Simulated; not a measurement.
**RPA@PBE0/def2-SVP run of CH2ClNSe (SMILES NC(Cl)=[Se])**

Aim: the vertical singlet–triplet gap of CH2ClNSe at RPA@PBE0/def2-SVP, from 2 runs. 

The results are computed with an electronic-structure code.

120 further runs of the same task are left out: 120 set aside as unsound or not needed. Runs told in other sessions of the task aren't counted.

### 1 The system as given

CH2ClNSe: 6 atoms, total charge 0, spin state singlet. SMILES: `NC(Cl)=[Se]`. The coordinates come from a PBE0-D4/def2-TZVP relaxation. This is one conformer, not always the lowest.

Bond lengths: N1–C2 1.331 Å, C2–Cl3 1.738 Å, C2–Se4 1.777 Å, N1–H5 1.006 Å, N1–H6 1.006 Å. Angles: N1–C2–Cl3 111.3°, N1–C2–Se4 125.7°, Cl3–C2–Se4 123.1°, C2–N1–H5 121.6°, C2–N1–H6 118.3°, H5–N1–H6 120.1°.

### 2 A single-point energy at RPA@PBE0/def2-SVP

Contents of in.yaml:

```yaml
crystal:
  periodic: [false, false, false]
  atoms:
    - symbol: N
      position_ang: [-0.536000, 0.516800, 0.164200]
    - symbol: C
      position_ang: [0.388900, -0.379500, -0.171400]
    - symbol: Cl
      position_ang: [1.079300, -1.129200, 1.235900]
    - symbol: Se
      position_ang: [0.883700, -0.787400, -1.828700]
    - symbol: H
      position_ang: [-0.768000, 0.699100, 1.126000]
    - symbol: H
      position_ang: [-1.005800, 1.016200, -0.572200]
basis:
  gaussian: {orbitals: def2-SVP}
hamiltonian: {xc: pbe0}
correlation: {method: rpa, frozen_orbitals: {C: 1, Cl: 5, H: 0, "N": 1, Se: 9}}
accuracy: high
```

Started as:

```console
$ dft run in.yaml --threads 1 --pin off --max-ram 2610MiB --events-out events.jsonl --progress --plain --runs-dir runs
```

What it wrote:

```text
Warning: RAYON_NUM_THREADS=1 ignored (pool sized by the plan → 1); use --threads N
Functional definition: PBE0
  name "PBE0"
  parameter a = 0.25
  parameter kappa = 0.804
  parameter beta = 0.06672455060314922
  exchange = (1 - a)*pbe_x(kappa = kappa, mu = beta*pi^2/3) + a*exact_x
  correlation = pbe_c(beta = beta)
1816 factors; integrals over basis functions are off by at most 9.1e-9 eV
mean field evaluation 1: about -80400.1327 eV, gradient 3.8e1 eV
mean field evaluation 2: about -80400.3108 eV, gradient 3.8e1 eV
mean field evaluation 4: about -80402.8168 eV, gradient 9.4e0 eV
mean field evaluation 8: about -80403.1058 eV, gradient 5.5e-1 eV
mean field evaluation 16: about -80403.1064 eV, gradient 2.4e-5 eV
mean field -80403.10643188 eV, -2954.7596621885 hartree, gradient 4.8e-8 eV, S^2 0.000000; 0 other end points of the search recorded, 0 dependent functions left out
16 core orbitals not correlated: weight in the atoms' cores, before any rotation towards them, 1.000 or more for the frozen orbitals, at most 0.000 for the correlated occupied ones
reference -80335.39361198 eV, -2952.2712619545 hartree; 17, 17 occupied and 55, 55 virtual orbitals, 1816 factors
Total energy: -80360.34010349 eV, -2953.1880286084 hartree
```

Wall time 4.8 s (1 thread of AMD EPYC 9R45 (Zen 5), shared host); peak memory 0.32 GiB.

### 3 The triplet at the same level

Contents of input.yaml:

```yaml
crystal:
  periodic: [false, false, false]
  atoms:
    - {symbol: "N", position_ang: [-0.536000, 0.516800, 0.164200]}
    - {symbol: C, position_ang: [0.388900, -0.379500, -0.171400]}
    - {symbol: Cl, position_ang: [1.079300, -1.129200, 1.235900]}
    - {symbol: Se, position_ang: [0.883700, -0.787400, -1.828700]}
    - {symbol: H, position_ang: [-0.768000, 0.699100, 1.126000]}
    - {symbol: H, position_ang: [-1.005800, 1.016200, -0.572200]}
basis:
  gaussian: {orbitals: def2-SVP}
accuracy: high
correlation: {method: rpa, frozen_orbitals: {C: 1, Cl: 5, H: 0, "N": 1, Se: 9}}
hamiltonian: {xc: pbe0}
magnetization: {spin_polarized: true, initial_magnetization: 2}
```

Started as:

```console
$ dft run input.yaml --threads 1 --pin off --max-ram 2610MiB --events-out events.jsonl --progress --plain --runs-dir runs
```

What it wrote (excerpt; [...] marks lines left out):

```text
Warning: RAYON_NUM_THREADS=1 ignored (pool sized by the plan → 1); use --threads N
[... 2 set-up lines as earlier in the session ...]
[...]
1816 factors; integrals over basis functions are off by at most 9.1e-9 eV
[...]
mean field -80400.18330403 eV, -2954.6522392214 hartree, gradient 1.5e-8 eV, S^2 2.006505; 3 other end points of the search recorded, 0 dependent functions left out
16 core orbitals not correlated: weight in the atoms' cores, before any rotation towards them, 1.000 or more for the frozen orbitals, at most 0.000 for the correlated occupied ones
reference -80333.28199738 eV, -2952.1936615494 hartree; 18, 16 occupied and 54, 56 virtual orbitals, 1816 factors
Total energy: -80357.31108743 eV, -2953.0767143212 hartree
```

Run time: 19 s. Hardware: 1 thread of AMD EPYC 9R45 (Zen 5), shared host; peak memory 0.59 GiB.

### 4 Summary of results

At RPA@PBE0/def2-SVP, 16 core orbitals frozen:

| quantity | value |
| --- | --- |
| singlet: total energy | -2953.18803 Eh |
| singlet: RPA correlation energy (valence) | -916.8 mEh |
| triplet: total energy | -2953.07671 Eh |
| triplet: RPA correlation energy (valence) | -883.1 mEh |
| triplet: ⟨S²⟩ of the reference determinant | 2.007 |
| vertical energy of the triplet above the singlet | 3.029 eV |

At this shape the triplet lies 3.03 eV (292 kJ/mol) above the singlet.
